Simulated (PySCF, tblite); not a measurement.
# C5H12BOP: geometry, infrared bands and NMR shifts

Aim: predict the infrared bands and NMR shifts of C5H12BOP (`C#C[B@-](C)([PH3+])OCC`).

Programs: tblite 0.8.0 and PySCF 2.14.0, with density-fitted response routines of our own. Each step states its level of theory. These are calculated values for one molecule in the gas phase, unless marked as measured. Atoms are numbered from 0 throughout.

## (1) The starting structure

20 atoms, charge 0, multiplicity 1; geometry from: force field or distance geometry start.

Bonds of the start (Å): C0–C1 1.20, C1–B2 1.53, B2–C3 1.61, B2–P4 1.92, B2–O5 1.47, O5–C6 1.41, C6–C7 1.52, C0–H8 1.05, C3–H9 1.12, C3–H10 1.12, C3–H11 1.08, P4–H12 1.40, P4–H13 1.43, P4–H14 1.40, C6–H15 1.12, C6–H16 1.11, C7–H17 1.12, C7–H18 1.10, C7–H19 1.09.

## (2) Optimising the geometry with GFN2-xTB

What the job is given:

```
{"job": {"kind": "relax", "xc": "GFN2-xTB", "basis": "xTB"}, "charge": 0, "multiplicity": 1}
C     -0.302900     2.629700     0.160100
C     -0.501300     1.478600    -0.132600
B     -0.739000     0.011800    -0.496900
C     -1.637700    -0.023500    -1.827700
P     -1.756200    -0.886600     0.856800
O      0.543000    -0.689600    -0.688300
C      1.432400    -0.090200     0.222400
C      2.817300    -0.706900     0.164300
H     -0.134700     3.629400     0.417600
H     -2.174900    -1.008400    -1.862600
H     -2.417900     0.775000    -1.740100
H     -1.040700     0.098700    -2.723700
H     -3.119600    -0.673500     0.645800
H     -1.513600    -2.283500     0.689400
H     -1.380200    -0.443900     2.135900
H      1.553300     0.998500    -0.020800
H      1.000700    -0.208600     1.240200
H      2.744500    -1.673200     0.732300
H      3.525100    -0.052300     0.696100
H      3.097500    -0.870600    -0.880900
```

The run is started by

```sh
> OMP_NUM_THREADS=1 python probes_run.py task.json out
```

This one command runs all jobs of the session in turn.

**Question.** This job is followed by: GFN2-xTB harmonic vibrations, gas phase; GIAO PBE0/pcSseg-1 NMR shielding, non-relativistic, gas phase. What will the session give for the following? strongest single infrared mode (GFN2-xTB); zero-point energy (GFN2-xTB); 13C shifts against TMS (PBE0/pcSseg-1); 1H shifts against TMS (PBE0/pcSseg-1); 11B shifts against BF3·OEt2 (PBE0/pcSseg-1); 31P shifts against H3PO4 (PBE0/pcSseg-1); 17O shifts against H2O (PBE0/pcSseg-1).

As calculated:

```
                                   quantity                                                                       value
  strongest single infrared mode (GFN2-xTB)                                                       1294 cm⁻¹, 365 km/mol
               zero-point energy (GFN2-xTB)                                                               97.2 kcal/mol
     13C shifts against TMS (PBE0/pcSseg-1)                                            107.4, 91.4, 65.3, 19.9, 9.3 ppm
      1H shifts against TMS (PBE0/pcSseg-1)  4.87, 4.35, 2.73, 1.80, 1.66, 1.65, 1.46, 1.32, 0.93, 0.68, 0.64, 0.48 ppm
11B shifts against BF3·OEt2 (PBE0/pcSseg-1)                                                                    38.9 ppm
   31P shifts against H3PO4 (PBE0/pcSseg-1)                                                                  -274.8 ppm
     17O shifts against H2O (PBE0/pcSseg-1)                                                                   224.6 ppm
```

In words: Relaxing lowered the energy by 1.845 eV in 214 steps; the close pair that moved most is B2–P4, from 1.917 to 3.581 Å. No mode is imaginary among the 54: a minimum at this level. The strongest single mode, at 1294 cm⁻¹, has its largest shares on B2, H15 and O5 (the list is cut at 3 atoms). GFN2-xTB is a fitted tight-binding method: band positions and strengths are rough. Its intensities can rank the bands wrongly. The structure rearranged or came apart on optimisation; the results belong to the end geometry, not to the formula as drawn. Shifts at one fixed geometry are not the observed spectrum, which averages over the motion. At PBE0/pcSseg-1: Shielding is most anisotropic at O5 (span 393 ppm, paramagnetic term -289 ppm).

Wall times with 20 atoms in the input: PBE0/pcSseg-1 NMR shielding in PySCF, 38 s, on one thread of Arm Neoverse V2. The hosts were shared with other jobs.
